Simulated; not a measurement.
**SnH3Cl (SMILES [Cl][SnH3]): wB97X/STO-3G**

Aim: the electronic atomisation energy of SnH3Cl at wB97X/STO-3G, from 4 runs. 

The calculation is run with an electronic-structure code.

59 further runs of the same task are left out: 8 that didn't finish, 51 set aside as unsound or not needed.

**1. The structure to begin with**

SnH3Cl: 5 atoms, total charge 0, spin state singlet. As SMILES, `[Cl][SnH3]`. The shape is that of a PBE0-D4/def2-TZVP optimisation.

Bond lengths: Cl1–Sn2 2.334 Å, Sn2–H3 1.700 Å, Sn2–H4 1.700 Å, Sn2–H5 1.700 Å. Angles: Cl1–Sn2–H3 106.1°, Cl1–Sn2–H4 106.1°, Cl1–Sn2–H5 106.1°, H3–Sn2–H4 112.7°, H3–Sn2–H5 112.7°, H4–Sn2–H5 112.7°.

**2. The energy at wB97X/STO-3G**

File molecule.yaml:

```yaml
crystal:
  periodic: [false, false, false]
  atoms:
    - {symbol: Cl, position_ang: [-1.839400, 0.332400, 1.029900]}
    - {symbol: Sn, position_ang: [0.168900, -0.044500, -0.097500]}
    - {symbol: H, position_ang: [-0.120500, 0.362900, -1.722400]}
    - {symbol: H, position_ang: [0.522700, -1.694200, 0.111100]}
    - {symbol: H, position_ang: [1.318200, 0.969900, 0.637400]}
basis:
  gaussian: {orbitals: STO-3G}
hamiltonian: {xc: {name: wB97X}}
accuracy: high
```

The run is started by

```
dft run molecule.yaml --threads 1 --pin off --max-ram 2610MiB --events-out events.jsonl --progress --plain --runs-dir runs
```

The program printed:

```text
Warning: RAYON_NUM_THREADS=1 ignored (pool sized by the plan → 1); use --threads N
Functional definition: wB97X
  name "wB97X"
  parameter omega = 0.3/bohr
  parameter cx = 0.157706
  parameter cx1 = 0.726479
  parameter cx2 = 1.04760
  parameter cx3 = -5.70635
  parameter cx4 = 13.2794
  parameter css1 = -4.33879
  parameter css2 = 18.2308
  parameter css3 = -31.7430
  parameter css4 = 17.2901
  parameter cos1 = 2.37031
  parameter cos2 = -11.3995
  parameter cos3 = 6.58405
  parameter cos4 = -3.78132
  exchange = spin_sum(e_x_unif_sr(omega)*poly(b97_u_x, 1 - cx, cx1, cx2, cx3, cx4)) + cx*exact_x_sr(omega)
      + exact_x_lr(omega)
  correlation = spin_sum(e_c_pw_same_spin*poly(b97_u_same, 1, css1, css2, css3, css4))
      + integral(e_c_pw_opposite_spin*poly(b97_u_opposite, 1, cos1, cos2, cos3, cos4))
710 factors; integrals over basis functions are off by at most 7.3e-9 eV
161 factors; integrals over basis functions are off by at most 5.6e-10 eV
mean field evaluation 1: about -174765.6601 eV, gradient 1.0e1 eV
mean field evaluation 2: about -174766.3971 eV, gradient 1.6e0 eV
mean field evaluation 4: about -174766.4117 eV, gradient 3.7e-1 eV
mean field evaluation 8: about -174766.3373 eV, gradient 3.5e-3 eV
mean field evaluation 16: about -174766.3373 eV, gradient 1.1e-8 eV
mean field -174766.33731421 eV, -6422.5444354192 hartree, gradient 9.1e-9 eV, S^2 0.000000; 0 other end points of the search recorded, 0 dependent functions left out
reference -174766.33731254 eV, -6422.5444353577 hartree; 35, 35 occupied and 4, 4 virtual orbitals, 710 factors
Total energy: -174766.33731254 eV, -6422.5444353577 hartree
```

It took 9.9 s on 1 thread of Arm Neoverse V1, shared host; peak memory 0.29 GiB.

**3. The Cl atom**

File job.yaml:

```yaml
crystal:
  periodic: [false, false, false]
  atoms:
    - {symbol: Cl, position_ang: [0.000000, 0.000000, 0.000000]}
basis:
  gaussian: {orbitals: STO-3G}
magnetization: {spin_polarized: true, initial_magnetization: 1}
hamiltonian: {xc: {name: wB97X}}
accuracy: high
```

Run the same way, it converges to -455.13323 Eh (log not shown).

**4. The H atom, same level**

File molecule.yaml:

```yaml
crystal:
  periodic: [false, false, false]
  atoms:
    - {symbol: H, position_ang: [0.000000, 0.000000, 0.000000]}
basis:
  gaussian: {orbitals: STO-3G}
accuracy: high
hamiltonian: {xc: {name: wB97X}}
total_charge: 0
magnetization: {spin_polarized: true, initial_magnetization: 1}
```

Run the same way, it converges to -0.46692 Eh (log not shown).

**5. The Sn atom, same level**

File job.yaml:

```yaml
crystal:
  periodic: [false, false, false]
  atoms:
    - {symbol: Sn, position_ang: [0.000000, 0.000000, 0.000000]}
basis:
  gaussian:
    orbitals: STO-3G
total_charge: 0
magnetization:
  spin_polarized: true
  initial_magnetization: 2
hamiltonian:
  xc: {name: wB97X}
accuracy: high
```

The run is started by

```
dft run job.yaml --threads 1 --pin off --max-ram 2610MiB --events-out events.jsonl --progress --plain --runs-dir runs
```

The program printed:

```text
Warning: RAYON_NUM_THREADS=1 ignored (pool sized by the plan → 1); use --threads N
Functional definition: wB97X
  name "wB97X"
  parameter omega = 0.3/bohr
  parameter cx = 0.157706
  parameter cx1 = 0.726479
  parameter cx2 = 1.04760
  parameter cx3 = -5.70635
  parameter cx4 = 13.2794
  parameter css1 = -4.33879
  parameter css2 = 18.2308
  parameter css3 = -31.7430
  parameter css4 = 17.2901
  parameter cos1 = 2.37031
  parameter cos2 = -11.3995
  parameter cos3 = 6.58405
  parameter cos4 = -3.78132
  exchange = spin_sum(e_x_unif_sr(omega)*poly(b97_u_x, 1 - cx, cx1, cx2, cx3, cx4)) + cx*exact_x_sr(omega)
      + exact_x_lr(omega)
  correlation = spin_sum(e_c_pw_same_spin*poly(b97_u_same, 1, css1, css2, css3, css4))
      + integral(e_c_pw_opposite_spin*poly(b97_u_opposite, 1, cos1, cos2, cos3, cos4))
251 factors; integrals over basis functions are off by at most 4.4e-9 eV
55 factors; integrals over basis functions are off by at most 3.7e-10 eV
mean field evaluation 1: about -162325.2644 eV, gradient 3.6e-1 eV
mean field evaluation 2: about -162325.2648 eV, gradient 2.6e-2 eV
mean field evaluation 4: about -162325.2653 eV, gradient 4.9e-4 eV
mean field evaluation 8: about -162325.2653 eV, gradient 1.1e-7 eV
mean field -162325.26526466 eV, -5965.3434704595 hartree, gradient 5.5e-9 eV, S^2 2.000001; 0 other end points of the search recorded, 0 dependent functions left out
reference -162325.26526402 eV, -5965.3434704361 hartree; 26, 24 occupied and 1, 3 virtual orbitals, 251 factors
Total energy: -162325.26526402 eV, -5965.3434704361 hartree
```

Wall time 6 s (1 thread of Arm Neoverse V1, shared host); peak memory 0.26 GiB.

**6. Summary of results**

At wB97X/STO-3G:

| quantity | value |
| --- | --- |
| molecule: total energy | -6422.54444 Eh |
| Cl atom: total energy | -455.13323 Eh |
| Cl atom: ⟨S²⟩ | 0.750 |
| H atom: total energy | -0.46692 Eh |
| H atom: ⟨S²⟩ | 0.750 |
| Sn atom: total energy | -5965.34347 Eh |
| Sn atom: ⟨S²⟩ | 2.000 |
| electronic atomisation energy | 18.149 eV |

What this shows: Taking the molecule apart into free atoms costs 18.15 eV (1751 kJ/mol), before zero-point energy and without spin-orbit coupling. In a minimal basis such a difference can be off by several eV, whatever the method. Relativity is left out (molecule) although the molecule holds a heavy atom. Relativity is left out (Sn atom) although the molecule holds a heavy atom.
